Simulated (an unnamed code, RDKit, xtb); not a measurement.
# Isomers of C3H8OSeSi, a sample narrowed down, part 2 of 2

Which of a sample of isomers of C3H8OSeSi is the most stable in the gas at 298.15 K, and what are its properties? The sample is small against all isomers, and the most stable one of this formula need not be in it.

xtb, the unnamed code and PySCF; isolated molecules.

**10. c662a at MP2/def2-TZVPP**

File input.yaml:

```yaml
crystal:
  periodic: [false, false, false]
  atoms:
    - {symbol: C, position_ang: [-0.523134, 1.662892, 2.924787]}
    - {symbol: C, position_ang: [0.807518, -0.143890, -0.281159]}
    - {symbol: C, position_ang: [0.456353, 0.898809, -1.340950]}
    - {symbol: O, position_ang: [-0.240232, -0.287575, 0.666887]}
    - {symbol: Se, position_ang: [-0.184472, 2.557141, -0.427366]}
    - {symbol: Si, position_ang: [-1.008003, 1.131659, 1.191723]}
    - {symbol: H, position_ang: [-0.829378, 0.894322, 3.664211]}
    - {symbol: H, position_ang: [0.570733, 1.819967, 2.998786]}
    - {symbol: H, position_ang: [-1.031531, 2.613043, 3.190382]}
    - {symbol: H, position_ang: [-2.490100, 0.888231, 1.131854]}
    - {symbol: H, position_ang: [1.761643, 0.140812, 0.222209]}
    - {symbol: H, position_ang: [0.963151, -1.133135, -0.766082]}
    - {symbol: H, position_ang: [1.338353, 1.181867, -1.947934]}
    - {symbol: H, position_ang: [-0.349575, 0.542975, -2.012347]}
basis:
  gaussian:
    orbitals: def2-TZVPP
correlation:
  method: mp2
  frozen_orbitals: {Si: 5, C: 1, H: 0, O: 1, Se: 9}
```

Launch:

```console
$ dft run input.yaml --threads 2 --pin off --max-ram 5220MiB --events-out events.jsonl --progress --plain --runs-dir runs
```

The program printed:

```text
Warning: RAYON_NUM_THREADS=2 ignored (pool sized by the plan → 2); use --threads N
Functional definition: HF
  name "HF"
  exchange = exact_x
  correlation = 0
1954 factors; integrals over basis functions are off by at most 1.3e-3 eV
mean field evaluation 1: about -78420.3347 eV, gradient 4.1e1 eV
mean field evaluation 2: about -78420.7214 eV, gradient 4.1e1 eV
mean field evaluation 4: about -78424.8677 eV, gradient 5.5e0 eV
mean field evaluation 8: about -78424.9627 eV, gradient 3.0e-1 eV
mean field evaluation 16: about -78424.9632 eV, gradient 2.1e-6 eV
mean field -78424.96316206 eV, -2882.0642378563 hartree, gradient 2.1e-6 eV, S^2 0.000000; 0 other end points of the search recorded, 0 dependent functions left out
18 core orbitals not correlated: weight in the atoms' cores, before any rotation towards them, 1.000 or more for the frozen orbitals, at most 0.000 for the correlated occupied ones
reference -78424.96316206 eV, -2882.0642378563 hartree; 23, 23 occupied and 285, 285 virtual orbitals, 1954 factors
second order -31.10894160 eV of doubles, -0.00000000 eV of singles
Total energy: -78456.07210365 eV, -2883.2074703736 hartree
```

It took 17 s on 2 threads of Intel Xeon at 2.70GHz, shared host; peak memory 1.1 GiB.

**11. c053d at CCSD(T)/def2-SVP**

File input.yaml:

```yaml
crystal:
  periodic: [false, false, false]
  atoms:
    - {symbol: C, position_ang: [-0.454932, -1.665397, 0.535161]}
    - {symbol: C, position_ang: [0.839155, -1.676277, -0.264786]}
    - {symbol: C, position_ang: [-0.442341, -1.265511, -0.931199]}
    - {symbol: O, position_ang: [-2.356293, -0.465920, 2.266483]}
    - {symbol: Se, position_ang: [0.042149, 1.672039, 1.350872]}
    - {symbol: Si, position_ang: [-0.712306, -0.439043, 1.911914]}
    - {symbol: H, position_ang: [-2.627428, 0.165860, 2.956141]}
    - {symbol: H, position_ang: [0.128797, -0.756424, 3.121775]}
    - {symbol: H, position_ang: [-0.937429, 1.800498, 0.240176]}
    - {symbol: H, position_ang: [-0.894404, -2.656101, 0.750378]}
    - {symbol: H, position_ang: [1.578082, -0.885088, -0.054025]}
    - {symbol: H, position_ang: [1.276267, -2.655711, -0.514050]}
    - {symbol: H, position_ang: [-0.913018, -1.957625, -1.646533]}
    - {symbol: H, position_ang: [-0.568203, -0.200019, -1.184397]}
basis:
  gaussian:
    orbitals: def2-SVP
correlation:
  method: ccsd_t
  frozen_orbitals: {Si: 5, C: 1, H: 0, O: 1, Se: 9}
```

Launch:

```console
$ dft run input.yaml --threads 2 --pin off --max-ram 5220MiB --events-out events.jsonl --progress --plain --runs-dir runs
```

The program printed, cut to the lines that bear on the results:

```text
Warning: RAYON_NUM_THREADS=2 ignored (pool sized by the plan → 2); use --threads N
[... 2 set-up lines as earlier in the session ...]
[...]
1458 factors; integrals over basis functions are off by at most 1.2e-3 eV
[...]
mean field -78407.30066288 eV, -2881.4151529836 hartree, gradient 8.4e-6 eV, S^2 0.000000; 0 other end points of the search recorded, 0 dependent functions left out
18 core orbitals not correlated: weight in the atoms' cores, before any rotation towards them, 1.000 or more for the frozen orbitals, at most 0.000 for the correlated occupied ones
reference -78407.30066288 eV, -2881.4151529836 hartree; 23, 23 occupied and 105, 105 virtual orbitals, 1458 factors
second order -25.54721964 eV of doubles, -0.00000000 eV of singles
cycle   1  -26.18623108 eV  change   -6.4e-1 eV  update   1.1e-1
[...]
cycle   8  -26.95712300 eV  change    1.9e-5 eV  update   4.3e-5
perturbative correction -0.80078095 eV, -0.0294281570 hartree
Total energy: -78435.05856683 eV, -2882.4352371387 hartree
```

It took 50 s on 2 threads of Intel Xeon at 2.70GHz, shared host; peak memory 1.2 GiB.

**12. The ranking**

Energies in kcal/mol from c662a; G adds the thermal terms to the CCSD(T)/def2-SVP + MP2/def2-TZVPP - MP2/def2-SVP energy. The columns left of the relaxed level are at the tight-binding geometries.

| label | SMILES | spin | GFN2-xTB | HF/STO-3G | r2SCAN-D4/def2-SVP | PBE-D3(BJ)/def2-SVP | HF/def2-SVP | MP2/def2-SVP | CCSD(T)/def2-SVP + MP2/def2-TZVPP - MP2/def2-SVP | G | share at equilibrium | T1 |
| --- | --- | --- | --- | --- | --- | --- | --- | --- | --- | --- | --- | --- |
| c662a | C[Si@@H]1OCC[Se]1 | singlet | 0.0 | 0.0 | 0.0 | 0.0 | 0.0 | 0.0 | 0.0 | 0.0 | 100.0 % | 0.010 |
| c053d | O[Si@H]([SeH])C1CC1 | singlet | 16.4 | 47.8 | 13.6 | 13.6 | 12.9 | 10.2 | 13.0 | 9.3 | < 0.1 % | 0.009 |
| c807b | CO[Si@@H]1CC[Se]1 | singlet | 14.5 | 22.6 | 16.1 | 14.8 | 16.4 | 15.9 | 15.3 | 14.5 | < 0.1 % | 0.010 |

Lowest found: c662a, `C[Si@@H]1OCC[Se]1`, a singlet. Bond lengths: C2–C3 1.528 Å, C2–O4 1.420 Å, C3–Se5 1.999 Å, C1–Si6 1.876 Å, O4–Si6 1.697 Å, Se5–Si6 2.309 Å, C1–H7 1.110 Å, C1–H8 1.108 Å, C1–H9 1.110 Å, Si6–H10 1.503 Å, C2–H11 1.116 Å, C2–H12 1.113 Å, C3–H13 1.107 Å, C3–H14 1.108 Å. Some angles: C2–C3–Se5 108.8°, C3–C2–O4 111.3°, C2–O4–Si6 117.1°, C3–Se5–Si6 85.6°, C1–Si6–O4 113.9°, C1–Si6–Se5 112.4°, O4–Si6–Se5 97.9°, C2–C3–H13 111.8°, C2–C3–H14 111.6°, Se5–C3–H13 107.1°.

```xyz
14

C    -0.5231    1.6629    2.9248
C     0.8075   -0.1439   -0.2812
C     0.4564    0.8988   -1.3410
O    -0.2402   -0.2876    0.6669
Se   -0.1845    2.5571   -0.4274
Si   -1.0080    1.1317    1.1917
H    -0.8294    0.8943    3.6642
H     0.5707    1.8200    2.9988
H    -1.0315    2.6130    3.1904
H    -2.4901    0.8882    1.1319
H     1.7616    0.1408    0.2222
H     0.9632   -1.1331   -0.7661
H     1.3384    1.1819   -1.9479
H    -0.3496    0.5430   -2.0123
```

**13. Outcome**

This closing draws on all 2 parts.

| quantity | value |
| --- | --- |
| lowest structure found | C[Si@@H]1OCC[Se]1, singlet |
| next finalist | O[Si@H]([SeH])C1CC1, singlet, 9.3 kcal/mol higher in G |
| share at equilibrium, among the finalists | 100.0 % |
| funnel | 43 starts, 42 minima at GFN2-xTB, 15 screening runs, 3 relaxed, 3 ranked |

**Reading.** `C[Si@@H]1OCC[Se]1` comes out lowest. The margin of 9.3 kcal/mol over the next finalist is beyond the usual error of the last level; it says nothing of structures that weren't ranked. GFN2-xTB, HF/STO-3G, r2SCAN-D4/def2-SVP, PBE-D3(BJ)/def2-SVP, HF/def2-SVP and MP2/def2-SVP already put its bonding pattern lowest among the structures in one piece. 6 minima inside the window were never screened. Lowest found is not proven lowest: the search is finite, and each finalist counts with one conformer. Only 14 drawn patterns were tried, so whole families of isomers are missing, and the result ranks this sample alone. The lowest isomer need not be the one that is made and kept in a bottle, which depends on barriers.
